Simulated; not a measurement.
**UBCCD(T)/cc-pVDZ run of SiNH4O2 (SMILES N[Si](O)O)**

Aim: the energy change on altering one bond length of SiNH4O2 at UBCCD(T)/cc-pVDZ, from 2 runs. 

Program for the calculation: unnamed code.

68 further runs of the same task are left out: 68 set aside as unsound or not needed.

### 1 The system as given

The species is SiNH4O2 (8 atoms), meant as a doublet with charge 0. As SMILES, `N[Si](O)O`. The coordinates come from a PBE0-D4/def2-TZVP relaxation. This is one conformer, not always the lowest.

Bond lengths: N1–Si2 1.700 Å, Si2–O3 1.651 Å, Si2–O4 1.651 Å, N1–H5 1.006 Å, N1–H6 1.006 Å, O3–H7 0.958 Å, O4–H8 0.958 Å. Angles: N1–Si2–O3 104.3°, N1–Si2–O4 104.3°, O3–Si2–O4 116.1°, Si2–N1–H5 120.9°, Si2–N1–H6 120.9°, Si2–O3–H7 115.7°, Si2–O4–H8 115.7°, H5–N1–H6 112.9°.

### 2 The energy at UBCCD(T)/cc-pVDZ

in.yaml

```yaml
crystal:
  periodic: [false, false, false]
  atoms:
    - {symbol: "N", position_ang: [-0.498000, 1.267000, 0.129300]}
    - {symbol: Si, position_ang: [0.096000, -0.243600, -0.376000]}
    - {symbol: O, position_ang: [1.641600, -0.288300, 0.202600]}
    - {symbol: O, position_ang: [-0.956500, -1.334700, 0.277900]}
    - {symbol: H, position_ang: [0.071200, 2.094000, 0.065100]}
    - {symbol: H, position_ang: [-1.483600, 1.467400, 0.110500]}
    - {symbol: H, position_ang: [2.250900, -0.848000, -0.280900]}
    - {symbol: H, position_ang: [-1.029400, -2.171000, -0.184200]}
basis:
  gaussian: {orbitals: cc-pVDZ}
magnetization: {spin_polarized: true, initial_magnetization: 1}
correlation: {method: bccd_t, frozen_orbitals: {H: 0, "N": 1, O: 1, Si: 5}}
accuracy: high
scf: {omitted_lower_state_checks: [cluster_reference, increment]}
```

The run is started by

```console
$ dft run in.yaml --threads 1 --pin off --max-ram 3480MiB --events-out events.jsonl --progress --plain --runs-dir runs
```

The program printed:

```text
Warning: RAYON_NUM_THREADS=1 ignored (pool sized by the plan → 1); use --threads N
Functional definition: HF
  name "HF"
  exchange = exact_x
  correlation = 0
these checks for a lower state are left out or cut short: cluster_reference, increment
1811 factors; integrals over basis functions are off by at most 3.9e-9 eV
mean field evaluation 1: about -13478.6101 eV, gradient 3.5e1 eV
mean field evaluation 2: about -13478.6271 eV, gradient 3.5e1 eV
mean field evaluation 4: about -13483.6038 eV, gradient 2.6e0 eV
mean field evaluation 8: about -13483.6923 eV, gradient 1.8e-1 eV
mean field -13483.69303696 eV, -495.5165795330 hartree, gradient 3.9e-8 eV, S^2 0.754726; 0 other end points of the search recorded, 0 dependent functions left out
8 core orbitals not correlated: weight in the atoms' cores, before any rotation towards them, 1.000 or more for the frozen orbitals, at most 0.000 for the correlated occupied ones
reference -13483.69303696 eV, -495.5165795330 hartree; 13, 12 occupied and 59, 60 virtual orbitals, 1811 factors
second order -16.98908552 eV of doubles, -0.00000000 eV of singles
cycle   1  -17.20673925 eV  change   -2.2e-1 eV  update   9.0e-2
cycle   2  -17.55094864 eV  change   -3.4e-1 eV  update   2.8e-2
cycle   3  -17.64859237 eV  change   -9.8e-2 eV  update   1.7e-2
cycle   4  -17.64147429 eV  change    7.1e-3 eV  update   5.7e-3
cycle   5  -17.63450367 eV  change    7.0e-3 eV  update   2.8e-3
cycle   6  -17.63439882 eV  change    1.0e-4 eV  update   1.1e-3
cycle   7  -17.63446062 eV  change   -6.2e-5 eV  update   4.1e-4
cycle   8  -17.63456340 eV  change   -1.0e-4 eV  update   1.8e-4
cycle   9  -17.63458840 eV  change   -2.5e-5 eV  update   7.0e-5
cycle  10  -17.63459192 eV  change   -3.5e-6 eV  update   3.1e-5
cycle  11  -17.63460984 eV  change   -1.8e-5 eV  update   1.4e-5
cycle  12  -17.63460868 eV  change    1.2e-6 eV  update   5.7e-6
cycle  13  -17.63460979 eV  change   -1.1e-6 eV  update   2.4e-6
cycle  14  -17.63460891 eV  change    8.8e-7 eV  update   1.0e-6
cycle  15  -17.63460857 eV  change    3.4e-7 eV  update   4.2e-7
cycle  16  -17.63460861 eV  change   -3.6e-8 eV  update   1.6e-7
cycle  17  -17.63460856 eV  change    4.5e-8 eV  update   7.0e-8
cycle  18  -17.63460857 eV  change   -4.1e-9 eV  update   3.5e-8
cycle  19  -17.63460857 eV  change    1.2e-9 eV  update   2.2e-8
cycle  20  -17.63460832 eV  change    2.5e-7 eV  update   9.1e-8
cycle  21  -17.63460832 eV  change   -6.2e-9 eV  update   2.2e-8
cycle  22  -17.63460832 eV  change    3.9e-9 eV  update   6.6e-9
cycle  23  -17.63460832 eV  change    1.9e-9 eV  update   2.9e-9
perturbative correction -0.43558670 eV, -0.0160075159 hartree
Total energy: -13501.76323198 eV, -496.1806469514 hartree
Checks for a lower state left out: cluster_reference, increment
```

Wall time 65 s (1 thread of Arm Neoverse V1, shared host); peak memory 1 GiB.

### 3 The distorted shape, same level

in.yaml

```yaml
crystal:
  periodic: [false, false, false]
  atoms:
    - {symbol: N, position_ang: [-0.350194, 1.236947, 0.132119]}
    - {symbol: Si, position_ang: [0.243806, -0.273653, -0.373181]}
    - {symbol: O, position_ang: [1.789406, -0.318353, 0.205419]}
    - {symbol: O, position_ang: [-0.808694, -1.364753, 0.280719]}
    - {symbol: H, position_ang: [0.219006, 2.063947, 0.067919]}
    - {symbol: H, position_ang: [-1.483600, 1.467400, 0.110500]}
    - {symbol: H, position_ang: [2.398706, -0.878053, -0.278081]}
    - {symbol: H, position_ang: [-0.881594, -2.201053, -0.181381]}
basis:
  gaussian:
    orbitals: cc-pVDZ
magnetization:
  spin_polarized: true
  initial_magnetization: 1
correlation:
  method: bccd_t
  frozen_orbitals: {H: 0, "N": 1, O: 1, Si: 5}
accuracy: high
scf:
  omitted_lower_state_checks: [cluster_reference, increment]
```

The run is started by

```console
$ dft run in.yaml --threads 1 --pin off --max-ram 3480MiB --events-out events.jsonl --progress --plain --runs-dir runs
```

The program printed:

```text
Warning: RAYON_NUM_THREADS=1 ignored (pool sized by the plan → 1); use --threads N
Functional definition: HF
  name "HF"
  exchange = exact_x
  correlation = 0
these checks for a lower state are left out or cut short: cluster_reference, increment
1818 factors; integrals over basis functions are off by at most 3.9e-9 eV
mean field evaluation 1: about -13478.0742 eV, gradient 3.5e1 eV
mean field evaluation 2: about -13478.1429 eV, gradient 3.5e1 eV
mean field evaluation 4: about -13483.1288 eV, gradient 2.6e0 eV
mean field evaluation 8: about -13483.2307 eV, gradient 2.0e-1 eV
mean field evaluation 16: about -13483.2316 eV, gradient 2.9e-8 eV
mean field -13483.23156765 eV, -495.4996208485 hartree, gradient 2.9e-8 eV, S^2 0.754956; 0 other end points of the search recorded, 0 dependent functions left out
8 core orbitals not correlated: weight in the atoms' cores, before any rotation towards them, 1.000 or more for the frozen orbitals, at most 0.000 for the correlated occupied ones
reference -13483.23156765 eV, -495.4996208485 hartree; 13, 12 occupied and 59, 60 virtual orbitals, 1818 factors
second order -17.08970331 eV of doubles, -0.00000000 eV of singles
cycle   1  -17.29364640 eV  change   -2.0e-1 eV  update   9.2e-2
cycle   2  -17.65201135 eV  change   -3.6e-1 eV  update   2.8e-2
cycle   3  -17.75456026 eV  change   -1.0e-1 eV  update   1.8e-2
cycle   4  -17.74790104 eV  change    6.7e-3 eV  update   5.9e-3
cycle   5  -17.74091100 eV  change    7.0e-3 eV  update   2.9e-3
cycle   6  -17.74076911 eV  change    1.4e-4 eV  update   1.2e-3
cycle   7  -17.74075809 eV  change    1.1e-5 eV  update   4.6e-4
cycle   8  -17.74086120 eV  change   -1.0e-4 eV  update   2.1e-4
cycle   9  -17.74088488 eV  change   -2.4e-5 eV  update   8.6e-5
cycle  10  -17.74088868 eV  change   -3.8e-6 eV  update   3.8e-5
cycle  11  -17.74091030 eV  change   -2.2e-5 eV  update   1.7e-5
cycle  12  -17.74090876 eV  change    1.5e-6 eV  update   6.9e-6
cycle  13  -17.74090990 eV  change   -1.1e-6 eV  update   3.0e-6
cycle  14  -17.74090985 eV  change    5.5e-8 eV  update   1.3e-6
cycle  15  -17.74090967 eV  change    1.8e-7 eV  update   5.2e-7
cycle  16  -17.74090960 eV  change    7.5e-8 eV  update   2.2e-7
cycle  17  -17.74090958 eV  change    2.2e-8 eV  update   9.8e-8
cycle  18  -17.74090961 eV  change   -3.4e-8 eV  update   4.8e-8
cycle  19  -17.74090960 eV  change    1.2e-8 eV  update   3.2e-8
cycle  20  -17.74090950 eV  change    9.9e-8 eV  update   9.1e-8
cycle  21  -17.74090951 eV  change   -9.3e-9 eV  update   2.3e-8
cycle  22  -17.74090951 eV  change    2.5e-9 eV  update   7.7e-9
cycle  23  -17.74090950 eV  change   6.0e-10 eV  update   4.0e-9
cycle  24  -17.74090951 eV  change  -5.6e-10 eV  update   1.6e-9
perturbative correction -0.44830694 eV, -0.0164749763 hartree
Total energy: -13501.42078410 eV, -496.1680622238 hartree
Checks for a lower state left out: cluster_reference, increment
```

Run time: 66 s. Hardware: 1 thread of Arm Neoverse V1, shared host; peak memory 1 GiB.

### 4 What came out

At UBCCD(T)/cc-pVDZ, 8 core orbitals frozen:

```
                                                         quantity          value
                                        first shape: total energy  -496.18065 Eh
         first shape: correlation energy (8 core orbitals frozen)     -664.1 mEh
                                      first shape: (T) correction     -16.01 mEh
                   first shape: ⟨S²⟩ of the reference determinant          0.755
                                    distorted shape: total energy  -496.16806 Eh
     distorted shape: correlation energy (8 core orbitals frozen)     -668.4 mEh
                                  distorted shape: (T) correction     -16.47 mEh
               distorted shape: ⟨S²⟩ of the reference determinant          0.755
energy change with the N1–H6 bond stretched from 1.006 to 1.157 Å       0.342 eV
```

What this shows: With the N1–H6 bond stretched from 1.006 to 1.157 Å the energy rises by 0.34 eV (7.9 kcal/mol). The first shape isn't relaxed at this level, so the change isn't measured from a minimum. The triples (first shape) make up 2.4 % of the correlation energy. The triples (distorted shape) make up 2.5 % of the correlation energy.
